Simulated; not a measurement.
# HfO2: the cost of one run

Computed with an electronic-structure code (DFT PBE+D3(BJ), scalar-relativistic, plane waves, PAW, unless a step's input says otherwise).

2 further runs of the same task are left out: 2 set aside as unsound or not needed.

### Step 1. Starting point

The structure is trigonal, space group P-3m1 (No. 164). Conventional cell: a = 3.243 Å, b = 3.243 Å, c = 32.000 Å, α = 90.00°, β = 90.00°, γ = 120.00°. Around Hf (site symmetry -3m) lie 6 O at 2.32 Å. Around O (site symmetry 3m) lie 3 Hf at 2.32 Å.

Structure file:

```xyz
3
Lattice="3.2426 0.0000 0.0000 -1.6213 2.8082 0.0000 0.0000 0.0000 32.0000" Properties=species:S:1:pos:R:3 pbc="T T T"
Hf    0.0000    0.0000   16.0000
O     0.0000    1.8721   17.3751
O     1.6213    0.9361   14.6249
```

### Step 6. The grid

Atoms count from 1 in the order of the input.

The upper layer of a bilayer is slid over the lower one; relaxed at each slide: nothing; the origin of the map has O6 above O2; the distance between the facing planes is held at 2.70 Å.

First coordinate, slide of the upper layer along the first cell vector, from O6 above O2: 6 values from 0.000 to 0.833, periodic. Second coordinate, slide of the upper layer along the second cell vector, from O6 above O2: 6 values from 0.000 to 0.833, periodic.

Nothing else is relaxed. Points are written as (first, second).

The two vectors of the plane (Å): (3.243, 0.000, 0.000); (-1.621, 2.808, 0.000).

(The set-up runs are not shown.)

### Step 7. Point (0/6, 0/6) of the map's two axes

Input file input.yaml:

```yaml
crystal:
  lattice:
    - [3.2429183019, 0.0, 0.0]
    - [-1.6214591509, 2.8084496318, 0.0]
    - [0.0, 0.0, 21.3941624576]
  atoms:
    - { symbol: Hf, position: [0.0, 0.0, 0.2558427153] }
    - { symbol: O, position: [0.3333333333, 0.6666666667, 0.3013476803] }
    - { symbol: O, position: [0.6666666667, 0.3333333333, 0.2103377503] }
    - { symbol: Hf, position: [-0.3333333333, 0.3333333333, 0.4730552955] }
    - { symbol: O, position: [0.0, 1.0, 0.5185602605] }
    - { symbol: O, position: [0.3333333333, 0.6666666667, 0.4275503305] }
basis:
  ecutwfc: 420
kpoints:
  mp_grid: { grid: [9, 9, 1] }
hamiltonian:
  xc: pbe
  pseudopotentials: { kind: paw, paw: { folder: soft_1 } }
  dispersion: d3bj
scf:
  occupations: { method: gaussian, width: 0.05 }
output:
  forces: true
  eigenvalues: true
efield:
  axis: 3
  dipole_correction: true
  ramp_width: 0.04
```

Started as:

```console
> dft run input.yaml --threads 1 --pin off --max-ram 3072MiB --backend cpu --events-out ev --progress --plain --runs-dir out
```

Q: Estimate wall time and peak memory on 1 thread of Arm Neoverse V1, shared host.

About 14 s, with a peak of 0.4 GiB.
